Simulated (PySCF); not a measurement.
# C4H5ClOSi: geometry, spin-spin couplings

Aim: predict the spin-spin couplings of C4H5ClOSi (`Cl[Si@H]1C=CC=CO1`).

Computed with PySCF 2.14.0, with density-fitted response routines of our own, on a single molecule in the gas phase. Atoms are numbered from 0 throughout.

### 1 Starting geometry

12 atoms, charge 0, multiplicity 1; geometry from: GFN2-xTB. The atoms were then displaced at random by about 0.01 Å, so the start is not that level's minimum.

Bonds of the start (Å): Cl0–Si1 2.03, Si1–C2 1.88, C2–C3 1.29, C3–C4 1.46, C4–C5 1.33, C5–O6 1.35, O6–Si1 1.64, Si1–H7 1.46, C2–H8 1.10, C3–H9 1.10, C4–H10 1.08, C5–H11 1.08.

### 2 Optimising the geometry at PBE0-D3(BJ)/def2-SVP

The job: settings as JSON, then the geometry in Å.

```
{"job": {"xc": "PBE0", "basis": "def2-SVP", "d3": "d3bj", "grid": 1, "shake": 0.01, "kind": "geom"}, "charge": 0, "multiplicity": 1}
Cl     2.937350    -0.510360    -1.237750
Si     1.555040    -0.277260     0.230530
C      0.489970     1.259230     0.086270
C     -0.785990     1.126260    -0.061050
C     -1.499440    -0.150610    -0.136260
C     -0.869190    -1.319660    -0.080690
O      0.462880    -1.483740     0.069690
H      2.234640    -0.522340     1.503030
H      0.929970     2.260560     0.141160
H     -1.452350     1.998240    -0.135350
H     -2.577040    -0.142170    -0.235190
H     -1.386140    -2.266420    -0.153420
```

Started as:

```console
OMP_NUM_THREADS=1 python probes_run.py task.json out
```

This one command runs all jobs of the session in turn.

Standard output:

```text
step   0  E = -979.47523813  max force = 0.089072
step   1  E = -979.48422999  max force = 0.021002
step   2  E = -979.48494548  max force = 0.005920
step   3  E = -979.48489640  max force = 0.007643
step   4  E = -979.48514369  max force = 0.002726
step   5  E = -979.48516276  max force = 0.000438
step   6  E = -979.48518380  max force = 0.001441
step   7  E = -979.48521887  max force = 0.001582
step   8  E = -979.48523981  max force = 0.000832
step   9  E = -979.48524601  max force = 0.000170
optimisation converged
```

Wall time 72 s (1 thread of Arm Neoverse V2, shared host); peak memory 0.51 GiB.

Relaxation path: (the energy doesn't fall at every step)

| step | energy from step 0 (eV) | largest force component (eV/Å) |
| --- | --- | --- |
| 0 | 0.0000 | 4.5803 |
| 1 | -0.2447 | 1.0800 |
| 2 | -0.2642 | 0.3044 |
| 3 | -0.2628 | 0.3930 |
| 4 | -0.2695 | 0.1402 |
| 5 | -0.2701 | 0.0225 |
| 6 | -0.2706 | 0.0741 |
| 7 | -0.2716 | 0.0813 |
| 8 | -0.2722 | 0.0428 |
| 9 | -0.2723 | 0.0087 |

Distances of close pairs at the start and the end, largest changes first:

| bond | before (Å) | after (Å) | change (Å) |
| --- | --- | --- | --- |
| C2–C3 | 1.291 | 1.360 | +0.068 |
| Si1–O6 | 1.635 | 1.693 | +0.058 |
| Si1–C2 | 1.875 | 1.829 | -0.046 |
| Cl0–Si1 | 2.030 | 2.072 | +0.042 |
| C4–C5 | 1.329 | 1.353 | +0.023 |
| C3–C4 | 1.465 | 1.446 | -0.019 |
| Si1–H7 | 1.463 | 1.481 | +0.017 |
| C5–O6 | 1.351 | 1.335 | -0.016 |

The next job starts from the end point, and lists it.

```csv
at the end point,value
point group (found at 0.08 Å tolerance),C1
"rotational constants (GHz, main isotopes)","3.485, 1.356, 1.157"
dipole moment (D),2.13
```

### 3 Indirect couplings: B3LYP/6-31G*

The job: settings as JSON, then the geometry in Å.

```
{"job": {"kind": "j", "xc": "B3LYP", "basis": "6-31G*"}, "charge": 0, "multiplicity": 1}
Cl     5.078370    -0.141374    -2.323369
Si     3.779880    -0.026225    -0.713027
C      2.692185     1.442746    -0.778305
C      1.382107     1.252010    -1.088733
C      0.754848    -0.030050    -1.318325
C      1.408699    -1.204786    -1.170695
O      2.689932    -1.317764    -0.814890
H      4.617982    -0.249334     0.486954
H      3.054436     2.462679    -0.619672
H      0.726153     2.127360    -1.167750
H     -0.299608    -0.065267    -1.594811
H      0.915481    -2.171436    -1.314628
```

Level: B3LYP/6-31G* indirect spin-spin coupling, non-relativistic, gas phase.

Standard output:

```text
coarse grid: 11784 points
cycle   1  E = -980.3706717209  dE =  1.044e+00  |g| = 6.953e-01  |ddm| = 3.512e+00
cycle   2  E = -980.2547534788  dE =  1.159e-01  |g| = 1.041e+00  |ddm| = 1.542e+00
cycle   3  E = -980.4719946098  dE = -2.172e-01  |g| = 1.592e-01  |ddm| = 9.690e-01
cycle   4  E = -980.4771656102  dE = -5.171e-03  |g| = 5.240e-02  |ddm| = 1.946e-01
cycle   5  E = -980.4777571207  dE = -5.915e-04  |g| = 2.522e-02  |ddm| = 7.198e-02
cycle   6  E = -980.4779314956  dE = -1.744e-04  |g| = 3.493e-03  |ddm| = 2.771e-02
cycle   7  E = -980.4779345921  dE = -3.096e-06  |g| = 1.038e-03  |ddm| = 4.760e-03
final grid: 106576 points
cycle   8  E = -980.4021164952  dE = -1.118e-05  |g| = 4.938e-03  |ddm| = 1.914e-02
cycle   9  E = -980.4021102295  dE =  6.266e-06  |g| = 6.831e-03  |ddm| = 1.290e-02
cycle  10  E = -980.4021230758  dE = -1.285e-05  |g| = 1.353e-03  |ddm| = 7.974e-03
cycle  11  E = -980.4021235498  dE = -4.739e-07  |g| = 1.364e-04  |ddm| = 1.355e-03
cycle  12  E = -980.4021235532  dE = -3.457e-09  |g| = 6.948e-05  |ddm| = 1.930e-04
cycle  13  E = -980.4021235542  dE = -1.008e-09  |g| = 2.667e-05  |ddm| = 8.389e-05
cycle  14  E = -980.4021235544  dE = -1.792e-10  |g| = 6.468e-06  |ddm| = 3.025e-05
converged SCF energy = -980.4021235544

Indirect spin-spin couplings (Hz)
  i      j    bonds     total        FC       PSO       DSO        SD
  1 Si   2 C    1    -90.439   -92.833     3.053    -0.143    -0.516
  1 Si   3 C    2      0.538     0.949    -0.294    -0.012    -0.105
  1 Si   4 C    3     -8.922    -8.796    -0.054    -0.004    -0.067
  1 Si   5 C    2      4.001     3.656     0.332     0.026    -0.012
  1 Si   6 O    1    -19.036   -13.510    -6.142     0.081     0.535
  1 Si   7 H    1   -258.134  -258.156     1.097    -0.492    -0.583
  1 Si   8 H    2    -10.910   -11.227     0.313     0.090    -0.086
  1 Si   9 H    3    -13.749   -13.820    -0.229     0.264     0.037
  1 Si  10 H    4      1.283     1.085    -0.108     0.269     0.037
  1 Si  11 H    3     -6.852    -6.982    -0.132     0.349    -0.087
  2 C    3 C    1     77.887    85.526    -7.860     0.221         -
  2 C    4 C    2     -3.225    -3.136    -0.082    -0.007         -
  2 C    5 C    3      8.870     8.612     0.254     0.004         -
  2 C    6 O    2     -2.196    -1.000    -1.193    -0.003         -
  2 C    7 H    2     14.564    14.943    -0.149    -0.230         -
  2 C    8 H    1    166.372   165.144     0.258     0.970         -
  2 C    9 H    2     -4.482    -3.052    -1.117    -0.314         -
  2 C   10 H    3      6.762     7.010     0.197    -0.445         -
  2 C   11 H    4     -3.139    -2.948     0.209    -0.400         -
  3 C    4 C    1     77.341    80.227    -3.133     0.246         -
  3 C    5 C    2     -3.985    -4.254     0.267     0.002         -
  3 C    6 O    3     -0.516    -0.370    -0.140    -0.006         -
  3 C    7 H    3      1.933     2.196     0.089    -0.352         -
  3 C    8 H    2     -7.571    -5.919    -1.350    -0.302         -
  3 C    9 H    1    159.092   158.295    -0.119     0.916         -
  3 C   10 H    2     -0.410     0.280    -0.453    -0.237         -
  3 C   11 H    3      7.286     7.507     0.232    -0.453         -
  4 C    5 C    1     93.675   100.743    -7.321     0.252         -
  4 C    6 O    2      1.955    -0.263     2.209     0.009         -
  4 C    7 H    4     -0.466    -0.185     0.059    -0.340         -
  4 C    8 H    3      8.911     9.168     0.165    -0.422         -
  4 C    9 H    2      0.712     1.291    -0.404    -0.176         -
  4 C   10 H    1    166.180   164.695     0.515     0.971         -
  4 C   11 H    2      6.038     7.192    -0.795    -0.358         -
  5 C    6 O    1      9.444     4.683     4.924    -0.163         -
  5 C    7 H    3      2.168     2.508     0.085    -0.425         -
  5 C    8 H    4     -2.977    -2.809     0.219    -0.388         -
  5 C    9 H    3      6.854     6.967     0.319    -0.431         -
  5 C   10 H    2      3.558     4.887    -1.089    -0.240         -
  5 C   11 H    1    190.686   189.888    -0.294     1.093         -
  6 O    7 H    2    -14.670   -14.900     0.179     0.050         -
  6 O    8 H    3     -0.666    -0.635    -0.269     0.238         -
  6 O    9 H    4      0.151     0.043    -0.098     0.205         -
  6 O   10 H    3     -2.472    -3.233     0.503     0.258         -
  6 O   11 H    2    -16.790   -17.295     0.417     0.087         -
  7 H    8 H    3     -1.501    -1.037     0.193    -0.656         -
  7 H    9 H    4      1.147     1.930     0.639    -1.422         -
  7 H   10 H    5     -0.599     0.201     0.679    -1.480         -
  7 H   11 H    4     -0.457     0.282     0.736    -1.475         -
  8 H    9 H    3     13.872    14.235    -0.237    -0.126         -
  8 H   11 H    5      1.195     1.958     0.965    -1.727         -
  9 H   10 H    3      6.639     6.748    -0.032    -0.077         -
  9 H   11 H    4      0.522     1.175     1.034    -1.687         -
 10 H   11 H    3      5.554     5.888    -0.077    -0.257         -
```

It took 16 s on 1 thread of Arm Neoverse V2, shared host; peak memory 0.71 GiB.

The basis is not made for couplings: without tight functions at the nuclei these values are rough.

Beyond four bonds or across contacts, the largest of 1 Hz or more: H8–H11 1.2 Hz.

Couplings of 1 Hz or more over one to four bonds, nine at most for each number (isotopes 13C, 1H, 17O, 29Si):

```csv
pair,bonds,J (Hz),Fermi contact (Hz),dihedral (°)
Si1–H7,1,-258.1,-258.2,–
C5–H11,1,190.7,189.9,–
C2–H8,1,166.4,165.1,–
C4–H10,1,166.2,164.7,–
C3–H9,1,159.1,158.3,–
C4–C5,1,93.7,100.7,–
Si1–C2,1,-90.4,-92.8,–
C2–C3,1,77.9,85.5,–
C3–C4,1,77.3,80.2,–
O6–H11,2,-16.8,-17.3,–
O6–H7,2,-14.7,-14.9,–
C2–H7,2,14.6,14.9,–
Si1–H8,2,-10.9,-11.2,–
C3–H8,2,-7.6,-5.9,–
C4–H11,2,6.0,7.2,–
C2–H9,2,-4.5,-3.1,–
Si1–C5,2,4.0,3.7,–
C3–C5,2,-4.0,-4.3,–
H8–H9,3,13.9,14.2,0
Si1–H9,3,-13.7,-13.8,-178
Si1–C4,3,-8.9,-8.8,–
C4–H8,3,8.9,9.2,-180
C2–C5,3,8.9,8.6,–
C3–H11,3,7.3,7.5,178
C5–H9,3,6.9,7.0,-176
Si1–H11,3,-6.9,-7.0,172
C2–H10,3,6.8,7.0,-178
C2–H11,4,-3.1,-2.9,–
C5–H8,4,-3.0,-2.8,–
Si1–H10,4,1.3,1.1,–
H7–H9,4,1.1,1.9,–
```

The spin-dipole term was solved for some atoms only; pairs without it lack that part.

The response was solved for the nuclei of C, H, Si alone, so couplings that need other nuclei can be missing.

Quadrupole couplings from the field gradients of the same density:

| atom | isotope | eQq/h (MHz) | η |
| --- | --- | --- | --- |
| Cl0 | 35Cl | -35.3 | 0.15 |
| O6 | 17O | -8.072 | 0.22 |

### 4 Summary of results

| quantity | value |
| --- | --- |
| point group | C1 |
| rotational constants (main isotopes) | 3.48, 1.36, 1.16 GHz |
| largest coupling of the table (B3LYP/6-31G*) | ¹J(Si,H) Si1–H7, -258.1 Hz |

In words: The start of the PBE0/def2-SVP relaxation was shaken at random by about 0.01 Å, so part of the energy gained, and of the first lengths quoted, undoes that. The optimisation took 9 steps and gained 0.272 eV; among the close pairs (by a distance rule), C2–C3 changed most, from 1.291 to 1.360 Å. No frequency check was run at this level, so the end point may be a saddle. In the run at B3LYP/6-31G*, the largest coupling of the table is Si1–H7, -258.1 Hz, of which the Fermi-contact term gives -258.2 Hz. Couplings across rotatable bonds belong to this one conformer; where others are populated, the observed values are averages. Couplings from bases without tight functions are rough.
